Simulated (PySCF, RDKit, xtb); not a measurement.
# BSbHO−: a search for the lowest isomer, part 2 of 3

Task: start from the formula BSbHO− (charge -1), draw up candidate structures, narrow them down in stages, and characterise the one that lies lowest at 298.15 K.

xtb, the unnamed code and PySCF; isolated molecules. Earlier steps stand in the parts before.

## 6. Third filter: density-functional geometries

4 candidates are relaxed at B3LYP-D3(BJ)/def2-SVPD (chosen among the lowest in one piece, with other spins of them). The first, c672at:

File calc.py:

```python
from pyscf import gto, dft
from pyscf.geomopt.geometric_solver import kernel as optimise

system = gto.M(
    atom=[
    ('B', (0.372690, 0.112324, -1.300746)),
    ('O', (0.668662, -0.330353, -2.437423)),
    ('Sb', (1.889546, 1.684774, -1.117363)),
    ('H', (-0.468175, -0.178211, -0.493044)),
],
    verbose=3,
    ecp={'Sb': 'def2-svp'},
    spin=2,
    basis='def2-svpd',
    charge=-1,
    max_memory=3720,
)

mf = dft.UKS(system, xc='b3lyp')
mf = mf.density_fit(auxbasis='def2-universal-jkfit')
mf.max_cycle = 100
mf.conv_tol = 1e-09
mf.grids.level = 3
mf.disp = 'd3bj'
converged, mol_eq = optimise(mf, maxsteps=120, convergence_set='GAU')
print('converged:', converged)
print(mol_eq.tostring())

mf.reset(mol_eq)
system = mol_eq
mf.kernel()
if not mf.converged:
    mf = mf.newton().run(mf.mo_coeff, mf.mo_occ)
energy = mf.e_tot
print('Final energy', energy)
```

Started as:

```bash
OMP_NUM_THREADS=2 python calc.py
```

Standard output:

```text
#|     Arguments passed to driver run_optimizer():      |#
convergence_set           GAU
maxiter                   120
----------------------------------------------------------
Custom engine selected.
Bonds will be generated from interatomic distances less than 1.20 times sum of covalent radii
12 internal coordinates being used (instead of 12 Cartesians)
Internal coordinate system (atoms numbered from 1):
Distance 1-2
Distance 1-3
Distance 1-4
Angle 2-1-4
Angle 3-1-4
Out-of-Plane 1-2-3-4
Translation-X 1-4
Translation-Y 1-4
Translation-Z 1-4
Rotation-A 1-4
Rotation-B 1-4
Rotation-C 1-4
> ===== Optimization Info: ====
> Job type: Energy minimization
> Maximum number of optimization cycles: 120
> Initial / maximum trust radius (Angstrom): 0.100 / 0.300
> Convergence Criteria:
> Will converge when all 5 criteria are reached:
>  |Delta-E| < 1.00e-06
>  RMS-Grad  < 3.00e-04
>  Max-Grad  < 4.50e-04
>  RMS-Disp  < 1.20e-03
>  Max-Disp  < 1.80e-03
> === End Optimization Info ===

Geometry optimization cycle 1
Cartesian coordinates (Angstrom)
 Atom        New coordinates             dX        dY        dZ
   B   0.372690   0.112324  -1.300746    0.000000  0.000000  0.000000
   O   0.668662  -0.330353  -2.437423    0.000000  0.000000  0.000000
  Sb   1.889546   1.684774  -1.117363    0.000000  0.000000  0.000000
   H  -0.468175  -0.178211  -0.493044    0.000000  0.000000  0.000000

WARN: Mole.unit (angstrom) is changed to Bohr

WARN: HOMO -0.706579559267865 >= LUMO -0.770966959914577

WARN: HOMO 0.135678382955721 >= LUMO 0.0950258004959385

WARN: HOMO -0.00540964912248398 >= LUMO -0.010963114040969

converged SCF energy = -340.994077172066  <S^2> = 2.0054762  2S+1 = 3.0036486
--------------- DFUKS_Scanner gradients ---------------
         x                y                z
0 B     0.0101125123    -0.0030457238    -0.0199615891
1 O     0.0014439011     0.0236951578     0.0348994249
2 Sb    -0.0221860074    -0.0267099062    -0.0084280391
3 H     0.0106032820     0.0060807408    -0.0063993388
----------------------------------------------
cycle 1: E = -340.994077172  dE = -340.994  norm(grad) = 0.061307
Step    0 : Gradient = 3.065e-02/4.221e-02 (rms/max) Energy = -340.9940771721
Hessian Eigenvalues: 4.50000e-02 5.00000e-02 5.00000e-02 ... 1.60000e-01 2.45487e-01 8.13348e-01

Geometry optimization cycle 2
Cartesian coordinates (Angstrom)
 Atom        New coordinates             dX        dY        dZ
   B   0.403174   0.116873  -1.339203    0.030484  0.004549 -0.038457
   O   0.579563  -0.439613  -2.474691   -0.089099 -0.109260 -0.037268
  Sb   1.921042   1.770102  -1.031595    0.031496  0.085328  0.085768
   H  -0.440791  -0.159033  -0.504203    0.027384  0.019178 -0.011159
converged SCF energy = -341.001604096767  <S^2> = 2.0052096  2S+1 = 3.0034711
--------------- DFUKS_Scanner gradients ---------------
         x                y                z
0 B     0.0074766347     0.0108712414     0.0058065569
1 O    -0.0005608217     0.0017904014     0.0037544150
2 Sb    -0.0115078402    -0.0131958800    -0.0033083880
3 H     0.0046410586     0.0004146622    -0.0063314834
----------------------------------------------
cycle 2: E = -341.001604097  dE = -0.00752692  norm(grad) = 0.0245911
Step    1 : Displace = 1.007e-01/1.457e-01 (rms/max) Trust = 1.000e-01 (=) Grad = 1.230e-02/1.782e-02 (rms/max) E (change) = -341.0016040968 (-7.527e-03) Quality = 0.795
Hessian Eigenvalues: 4.50000e-02 4.99992e-02 5.00000e-02 ... 2.37892e-01 2.64685e-01 7.76264e-01

Geometry optimization cycle 3
Cartesian coordinates (Angstrom)
 Atom        New coordinates             dX        dY        dZ
   B   0.385653   0.096765  -1.346587   -0.017522 -0.020107 -0.007384
   O   0.573223  -0.452420  -2.488889   -0.006340 -0.012807 -0.014198
  Sb   1.966708   1.822286  -1.021299    0.045666  0.052184  0.010296
   H  -0.465633  -0.171325  -0.487355   -0.024843 -0.012292  0.016849
converged SCF energy = -341.003692242426  <S^2> = 2.0048774  2S+1 = 3.0032499
--------------- DFUKS_Scanner gradients ---------------
         x                y                z
0 B     0.0018427772     0.0086107187     0.0107680971
1 O     0.0023592101    -0.0033095469    -0.0086316942
2 Sb    -0.0021389837    -0.0035039292    -0.0022028558
3 H    -0.0019981510    -0.0019148367    -0.0000216153
----------------------------------------------
cycle 3: E = -341.003692242  dE = -0.00208815  norm(grad) = 0.0177167
Step    2 : Displace = 4.217e-02/6.911e-02 (rms/max) Trust = 1.414e-01 (+) Grad = 8.858e-03/1.391e-02 (rms/max) E (change) = -341.0036922424 (-2.088e-03) Quality = 1.139
Hessian Eigenvalues: 4.49999e-02 4.98995e-02 5.00000e-02 ... 2.38557e-01 2.83322e-01 8.33347e-01

Geometry optimization cycle 4
Cartesian coordinates (Angstrom)
 Atom        New coordinates             dX        dY        dZ
   B   0.386694   0.086556  -1.367759    0.001041 -0.010209 -0.021172
   O   0.543889  -0.482597  -2.496292   -0.029333 -0.030178 -0.007403
  Sb   1.974118   1.853943  -0.986975    0.007410  0.031657  0.034325
   H  -0.449189  -0.154199  -0.486337    0.016444  0.017126  0.001017
converged SCF energy = -341.004362620762  <S^2> = 2.0046764  2S+1 = 3.003116
--------------- DFUKS_Scanner gradients ---------------
         x                y                z
0 B     0.0021619016     0.0057616271     0.0057436486
1 O     0.0003061774    -0.0025561662    -0.0043362173
2 Sb    -0.0005112791    -0.0012799632    -0.0011713516
3 H    -0.0019241976    -0.0020558665    -0.0003150513
----------------------------------------------
cycle 4: E = -341.004362621  dE = -0.000670378  norm(grad) = 0.0103726
Step    3 : Displace = 3.586e-02/4.442e-02 (rms/max) Trust = 2.000e-01 (+) Grad = 5.186e-03/8.418e-03 (rms/max) E (change) = -341.0043626208 (-6.704e-04) Quality = 1.471
Hessian Eigenvalues: 3.73270e-02 4.50195e-02 5.00000e-02 ... 2.47250e-01 2.84732e-01 7.81863e-01

Geometry optimization cycle 5
Cartesian coordinates (Angstrom)
 Atom        New coordinates             dX        dY        dZ
   B   0.385541   0.071694  -1.391071   -0.001152 -0.014862 -0.023312
   O   0.518981  -0.508582  -2.507745   -0.024908 -0.025984 -0.011453
  Sb   1.972993   1.882430  -0.947133   -0.001125  0.028487  0.039842
   H  -0.426636  -0.127224  -0.481677    0.022553  0.026975  0.004661
converged SCF energy = -341.004700311613  <S^2> = 2.0046281  2S+1 = 3.0030838
--------------- DFUKS_Scanner gradients ---------------
         x                y                z
0 B     0.0013953208     0.0011057787     0.0001089930
1 O    -0.0005789389    -0.0002777584     0.0003371937
2 Sb     0.0001907903     0.0000403956    -0.0002838873
3 H    -0.0009968875    -0.0009639845    -0.0002098666
----------------------------------------------
cycle 5: E = -341.004700312  dE = -0.000337691  norm(grad) = 0.00240692
Step    4 : Displace = 3.789e-02/4.209e-02 (rms/max) Trust = 2.828e-01 (+) Grad = 1.203e-03/1.784e-03 (rms/max) E (change) = -341.0047003116 (-3.377e-04) Quality = 1.218
Hessian Eigenvalues: 3.00044e-02 4.55162e-02 5.00000e-02 ... 2.44056e-01 2.91856e-01 7.98643e-01

Geometry optimization cycle 6
Cartesian coordinates (Angstrom)
 Atom        New coordinates             dX        dY        dZ
   B   0.380536   0.070797  -1.400311   -0.005005 -0.000897 -0.009240
   O   0.515419  -0.515254  -2.512373   -0.003562 -0.006672 -0.004628
  Sb   1.969834   1.888484  -0.932662   -0.003159  0.006053  0.014471
   H  -0.416450  -0.117897  -0.477878    0.010187  0.009327  0.003798
converged SCF energy = -341.004730217257  <S^2> = 2.004643  2S+1 = 3.0030938
--------------- DFUKS_Scanner gradients ---------------
         x                y                z
0 B    -0.0000875134     0.0004589932    -0.0007068603
1 O    -0.0000511235    -0.0001622742     0.0005707562
2 Sb     0.0002597587     0.0000813986     0.0000117570
3 H    -0.0001104354    -0.0004606551     0.0000901562
----------------------------------------------
cycle 6: E = -341.004730217  dE = -2.99056e-05  norm(grad) = 0.0011745
Step    5 : Displace = 1.238e-02/1.449e-02 (rms/max) Trust = 3.000e-01 (+) Grad = 5.873e-04/8.473e-04 (rms/max) E (change) = -341.0047302173 (-2.991e-05) Quality = 1.025
Hessian Eigenvalues: 2.07954e-02 4.99738e-02 4.99999e-02 ... 2.35842e-01 2.85367e-01 7.97653e-01

Geometry optimization cycle 7
Cartesian coordinates (Angstrom)
 Atom        New coordinates             dX        dY        dZ
   B   0.387223   0.060983  -1.398618    0.006687 -0.009814  0.001693
   O   0.511176  -0.513208  -2.517815   -0.004243  0.002046 -0.005442
  Sb   1.964777   1.893053  -0.924584   -0.005057  0.004570  0.008078
   H  -0.415043  -0.107362  -0.478619    0.001406  0.010536 -0.000741
converged SCF energy = -341.004718258333  <S^2> = 2.0046525  2S+1 = 3.0031
--------------- DFUKS_Scanner gradients ---------------
         x                y                z
0 B     0.0004407123    -0.0013980400     0.0002989724
1 O    -0.0002634602     0.0004421906    -0.0001514249
2 Sb    -0.0000639100     0.0002772834    -0.0000171099
3 H    -0.0001185905     0.0005999260    -0.0001789999
----------------------------------------------
cycle 7: E = -341.004718258  dE = 1.19589e-05  norm(grad) = 0.00173588
Step    6 : Displace = 9.834e-03/1.352e-02 (rms/max) Trust = 3.000e-01 (=) Grad = 8.679e-04/1.496e-03 (rms/max) E (change) = -341.0047182583 (+1.196e-05) Quality = -0.824
Hessian Eigenvalues: 2.97561e-02 4.97957e-02 4.99999e-02 ... 2.34365e-01 2.83536e-01 7.92926e-01

Geometry optimization cycle 8
Cartesian coordinates (Angstrom)
 Atom        New coordinates             dX        dY        dZ
   B   0.383175   0.067275  -1.399844   -0.004048  0.006291 -0.001226
   O   0.514037  -0.512921  -2.515517    0.002861  0.000287  0.002298
  Sb   1.966370   1.891200  -0.926374    0.001593 -0.001854 -0.001790
   H  -0.415164  -0.112042  -0.477855   -0.000121 -0.004680  0.000764
converged SCF energy = -341.004735101125  <S^2> = 2.0046455  2S+1 = 3.0030954
--------------- DFUKS_Scanner gradients ---------------
         x                y                z
0 B    -0.0000274486    -0.0003371477    -0.0000546746
1 O    -0.0000388534     0.0000196116     0.0000013184
2 Sb     0.0000729195     0.0001255142     0.0000131611
3 H    -0.0000023399     0.0001101527    -0.0000024454
----------------------------------------------
cycle 8: E = -341.004735101  dE = -1.68428e-05  norm(grad) = 0.000390764
Step    7 : Displace = 5.058e-03/7.581e-03 (rms/max) Trust = 4.917e-03 (-) Grad = 1.954e-04/3.427e-04 (rms/max) E (change) = -341.0047351011 (-1.684e-05) Quality = 0.997
Hessian Eigenvalues: 2.97320e-02 4.89481e-02 4.99994e-02 ... 2.34779e-01 2.83951e-01 7.92867e-01

Geometry optimization cycle 9
Cartesian coordinates (Angstrom)
 Atom        New coordinates             dX        dY        dZ
   B   0.382691   0.069891  -1.398701   -0.000484  0.002616  0.001143
   O   0.515976  -0.509959  -2.514593    0.001939  0.002962  0.000924
  Sb   1.966192   1.890202  -0.926893   -0.000178 -0.000998 -0.000519
   H  -0.416448  -0.113842  -0.478070   -0.001284 -0.001800 -0.000215
converged SCF energy = -341.004735915106  <S^2> = 2.0046402  2S+1 = 3.0030919
--------------- DFUKS_Scanner gradients ---------------
         x                y                z
0 B    -0.0000363433    -0.0000251194     0.0000115600
1 O     0.0000036613    -0.0000725629    -0.0000220585
2 Sb     0.0000472149     0.0000256889    -0.0000280397
3 H    -0.0000077856    -0.0000125985    -0.0000067040
----------------------------------------------
cycle 9: E = -341.004735915  dE = -8.1398e-07  norm(grad) = 0.000108584
Step    8 : Displace = 2.391e-03/2.550e-03 (rms/max) Trust = 6.954e-03 (+) Grad = 5.429e-05/7.593e-05 (rms/max) E (change) = -341.0047359151 (-8.140e-07) Quality = 0.670
Hessian Eigenvalues: 2.47510e-02 4.23082e-02 4.99970e-02 ... 2.34742e-01 2.83686e-01 7.94259e-01

Geometry optimization cycle 10
Cartesian coordinates (Angstrom)
 Atom        New coordinates             dX        dY        dZ
   B   0.382648   0.071653  -1.398107   -0.000043  0.001763  0.000594
   O   0.516928  -0.507113  -2.514520    0.000952  0.002846  0.000073
  Sb   1.965389   1.890719  -0.924761   -0.000804  0.000517  0.002132
   H  -0.416901  -0.113827  -0.478169   -0.000453  0.000015 -0.000099
converged SCF energy = -341.004735831594  <S^2> = 2.004638  2S+1 = 3.0030904
--------------- DFUKS_Scanner gradients ---------------
         x                y                z
0 B    -0.0000352136     0.0000357492     0.0000203466
1 O     0.0000214624    -0.0000737281    -0.0000148270
2 Sb     0.0000132771    -0.0000257252    -0.0000439832
3 H     0.0000076800    -0.0000216450    -0.0000094947
----------------------------------------------
cycle 10: E = -341.004735832  dE = 8.35118e-08  norm(grad) = 0.000111528
Step    9 : Displace = 6.275e-04/8.614e-04 (rms/max) Trust = 6.954e-03 (=) Grad = 5.576e-05/7.821e-05 (rms/max) E (change) = -341.0047358316 (+8.351e-08) Quality = -0.275
Hessian Eigenvalues: 2.47510e-02 4.23082e-02 4.99970e-02 ... 2.34742e-01 2.83686e-01 7.94259e-01
Converged! =D

converged: True
B           0.38264780        0.07165323       -1.39810698
O           0.51692833       -0.50711280       -2.51452004
Sb          1.96538883        1.89071912       -0.92476142
H          -0.41690097       -0.11382699       -0.47816861

WARN: HOMO -0.689679761109048 >= LUMO -0.719198105241325

WARN: HOMO 0.0822328918150745 >= LUMO 0.0621871937679579

converged SCF energy = -341.004735832176  <S^2> = 2.0046378  2S+1 = 3.0030902
Final energy -341.00473583217564
```

It took 55 s on 2 threads of Arm Neoverse V2, shared host; peak memory 0.75 GiB.

Energy change by step (eV): 0.0000, -0.2048, -0.2616, -0.2799, -0.2891, -0.2899, -0.2896, -0.2900, -0.2900, -0.2900.

After the run. Bond lengths: B1–O2 1.265 Å, B1–Sb3 2.457 Å, B1–H4 1.233 Å. Angles: O2–B1–Sb3 116.1°, O2–B1–H4 131.2°, Sb3–B1–H4 112.7°.

## 7. After refinement


| label | spin | r2SCAN-D4/def2-SVPD (kcal/mol) | B3LYP-D3(BJ)/def2-SVPD, relaxed (kcal/mol) | time | note |
| --- | --- | --- | --- | --- | --- |
| c672at | triplet | 0.0 | 0.0 | 55 s |  |
| c672art | triplet | 9.6 | 0.0 | 58 s | same minimum as c672at |
| c672a | singlet | 10.0 | 7.8 | 29 s | same minimum as c672ar |
| c672ar | singlet | 3.4 | 7.8 | 19 s |  |

c672at: Bond lengths: B1–O2 1.265 Å, B1–Sb3 2.457 Å, B1–H4 1.233 Å. Angles: O2–B1–Sb3 116.1°, O2–B1–H4 131.2°, Sb3–B1–H4 112.7°.

c672art: Bond lengths: B1–O2 1.265 Å, B1–Sb3 2.458 Å, B1–H4 1.233 Å. Angles: O2–B1–Sb3 116.0°, O2–B1–H4 131.2°, Sb3–B1–H4 112.7°.

c672a: Bond lengths: B1–O2 1.303 Å, B1–Sb3 2.202 Å, B1–H4 1.219 Å. Angles: O2–B1–Sb3 83.0°, O2–B1–H4 131.1°, Sb3–B1–H4 145.8°.

c672ar: Bond lengths: B1–O2 1.302 Å, B1–Sb3 2.203 Å, B1–H4 1.219 Å. Angles: O2–B1–Sb3 83.1°, O2–B1–H4 131.1°, Sb3–B1–H4 145.8°.

## 8. Vibrations and thermal terms

The lowest few go on as finalists. In this search the thermal terms come from GFN2-xTB at its own nearest minimum. The first, c672at:

File start.xyz:

```xyz
4
c672at
B      0.382648     0.071653    -1.398107
O      0.516928    -0.507113    -2.514520
Sb     1.965389     1.890719    -0.924761
H     -0.416901    -0.113827    -0.478169
```

Started as:

```bash
xtb start.xyz --gfn 2 --ohess tight --chrg -1 --uhf 2
```

Standard output, cut to the lines that bear on the results:

```text
[...]
         ::                     SUMMARY                     ::
         :::::::::::::::::::::::::::::::::::::::::::::::::::::
         :: total energy              -8.214861560180 Eh    ::
         :: gradient norm              0.000478060482 Eh/a0 ::
         :: HOMO-LUMO gap              4.557106981822 eV    ::
         ::.................................................::
         :: SCC energy                -8.257831718693 Eh    ::
         :: -> isotropic ES            0.183408795276 Eh    ::
         :: -> anisotropic ES         -0.005105145300 Eh    ::
         :: -> anisotropic XC         -0.000614946362 Eh    ::
         :: -> dispersion             -0.002824277852 Eh    ::
         :: repulsion energy           0.042970158514 Eh    ::
         :: add. restraining           0.000000000000 Eh    ::
         :: total charge              -1.000000000000 e     ::
         :::::::::::::::::::::::::::::::::::::::::::::::::::::
[...]
          | TOTAL ENERGY               -8.214861560180 Eh   |
          | TOTAL ENTHALPY             -8.197513023507 Eh   |
          | TOTAL FREE ENERGY          -8.231735194598 Eh   |
          | GRADIENT NORM               0.000478047021 Eh/α |
[...]
```

## 9. Thermal terms of the finalists

As xtb prints them, at 298.15 K, with its own treatment of low modes:

| label | SMILES | spin | lowest mode (cm⁻¹) | zero-point (kcal/mol) | G − E (kcal/mol) |
| --- | --- | --- | --- | --- | --- |
| c672at | [O][BH][Sb] ‡ | triplet | 132 | 7.4 | -10.6 |
| c672ar | [BH-]1=[Sb][O]1 | singlet | 107 | 8.4 | -9.1 |

‡ marks the bonded skeleton alone, with all bonds drawn single: no Lewis structure was assigned that passes a check against the bond lengths.

## 10. The final energy

Each finalist gets a single point at CCSD(T)/def2-SVPD + MP2/def2-TZVPPD - MP2/def2-SVPD.

c672at, CCSD(T)/def2-SVPD:

File input.xyz:

```xyz
4

B      0.382648     0.071653    -1.398107
O      0.516928    -0.507113    -2.514520
Sb     1.965389     1.890719    -0.924761
H     -0.416901    -0.113827    -0.478169
```

File calc.py:

```python
# BHOSb
from pyscf import gto, cc

mol = gto.Mole()
mol.atom = 'input.xyz'
mol.charge = -1
mol.ecp = {'Sb': 'def2-svp'}
mol.max_memory = 3720
mol.spin = 2
mol.basis = 'def2-svpd'
mol.verbose = 3
mol.build()

calc0 = mol.UHF()
calc0.max_cycle = 100
calc0.conv_tol = 1e-09
calc0.kernel()
if not calc0.converged:
    calc0 = calc0.newton().run(calc0.mo_coeff, calc0.mo_occ)
for _ in range(3):
    mo, _, stable, _ = calc0.stability(return_status=True)
    if stable:
        break
    calc0.kernel(calc0.make_rdm1(mo, calc0.mo_occ))

mycc = cc.CCSD(calc0, frozen=6)
mycc.kernel()
e_t = mycc.ccsd_t()
e_tot = mycc.e_tot + e_t
print('E = %.10f Eh' % e_tot)
```

Started as:

```bash
OMP_NUM_THREADS=2 python calc.py
```

Standard output:

```text
WARN: HOMO -0.682542495472685 >= LUMO -0.765681289142407

WARN: HOMO 0.143483184106806 >= LUMO 0.118614408891748

converged SCF energy = -339.33281591695  <S^2> = 2.036709  2S+1 = 3.0243736
<class 'pyscf.scf.uhf.UHF'> wavefunction has an internal instability
converged SCF energy = -339.374311838047  <S^2> = 2.0238422  2S+1 = 3.0158529
<class 'pyscf.scf.uhf.UHF'> wavefunction is stable in the internal stability analysis
E(UCCSD) = -339.7726522826823  E_corr = -0.3983404446352996
UCCSD(T) correction = -0.0154410730566204
E = -339.7880933557 Eh
```

Run time: 1.8 min. Hardware: 2 threads of Arm Neoverse V2, shared host; peak memory 1.6 GiB.

## 11. c672at at MP2/def2-TZVPPD

File job.py:

```python
from pyscf import gto, mp

molecule = gto.M(
    atom=[
    ('B', (0.382648, 0.071653, -1.398107)),
    ('O', (0.516928, -0.507113, -2.514520)),
    ('Sb', (1.965389, 1.890719, -0.924761)),
    ('H', (-0.416901, -0.113827, -0.478169)),
],
    verbose=3,
    max_memory=3720,
    spin=2,
    ecp={'Sb': 'def2-svp'},
    charge=-1,
    basis='def2-tzvppd',
)

myscf = molecule.UHF()
myscf.conv_tol = 1e-09
myscf.max_cycle = 100
myscf.kernel()
if not myscf.converged:
    myscf = myscf.newton().run(myscf.mo_coeff, myscf.mo_occ)
for _ in range(3):
    mo, _, stable, _ = myscf.stability(return_status=True)
    if stable:
        break
    myscf.kernel(myscf.make_rdm1(mo, myscf.mo_occ))

pt = mp.MP2(myscf, frozen=6).run()
etot = pt.e_tot
print('Final energy', etot)
```

Started as:

```bash
OMP_NUM_THREADS=2 python job.py
```

Standard output:

```text
WARN: HOMO -0.616806842412778 >= LUMO -0.685159350646725

converged SCF energy = -339.466828030639  <S^2> = 2.0452554  2S+1 = 3.0300201
<class 'pyscf.scf.uhf.UHF'> wavefunction has an internal instability
converged SCF energy = -339.493422846869  <S^2> = 2.0266987  2S+1 = 3.0177466
<class 'pyscf.scf.uhf.UHF'> wavefunction is stable in the internal stability analysis
E(UMP2) = -340.152221141035  E_corr = -0.658798294165881
E(SCS-UMP2) = -340.110058613141  E_corr = -0.616635766271146
Final energy -340.1522211410353
```

Wall time 47 s (2 threads of Arm Neoverse V2, shared host); peak memory 0.81 GiB.

## 12. c672ar at CCSD(T)/def2-SVPD

File calc.py:

```python
from pyscf import gto, cc

molecule = gto.M(
    atom='''
B      0.315832     0.127877    -1.188082
O      0.751752    -0.213945    -2.366792
Sb     1.948060     1.602024    -1.306197
H     -0.600501    -0.310375    -0.514247
''',
    charge=-1,
    max_memory=3720,
    basis='def2-svpd',
    verbose=3,
    ecp={'Sb': 'def2-svp'},
)

mf = molecule.RHF()
mf.conv_tol = 1e-09
mf.max_cycle = 100
mf.kernel()
if not mf.converged:
    mf = mf.newton().run(mf.mo_coeff, mf.mo_occ)

mycc = cc.CCSD(mf, frozen=6)
mycc.kernel()
e_t = mycc.ccsd_t()
etot = mycc.e_tot + e_t
print('E(%s) = %.9f' % ('CCSD(T)', etot))
```

Started as:

```bash
OMP_NUM_THREADS=2 python calc.py
```

Standard output:

```text
converged SCF energy = -339.328475908431
E(CCSD) = -339.7529786130944  E_corr = -0.4245027046637216
CCSD(T) correction = -0.0201073419022946
E(CCSD(T)) = -339.773085955
```

It took 17 s on 2 threads of Arm Neoverse V2, shared host; peak memory 0.41 GiB.

(Part 2 of 3 ends here.)
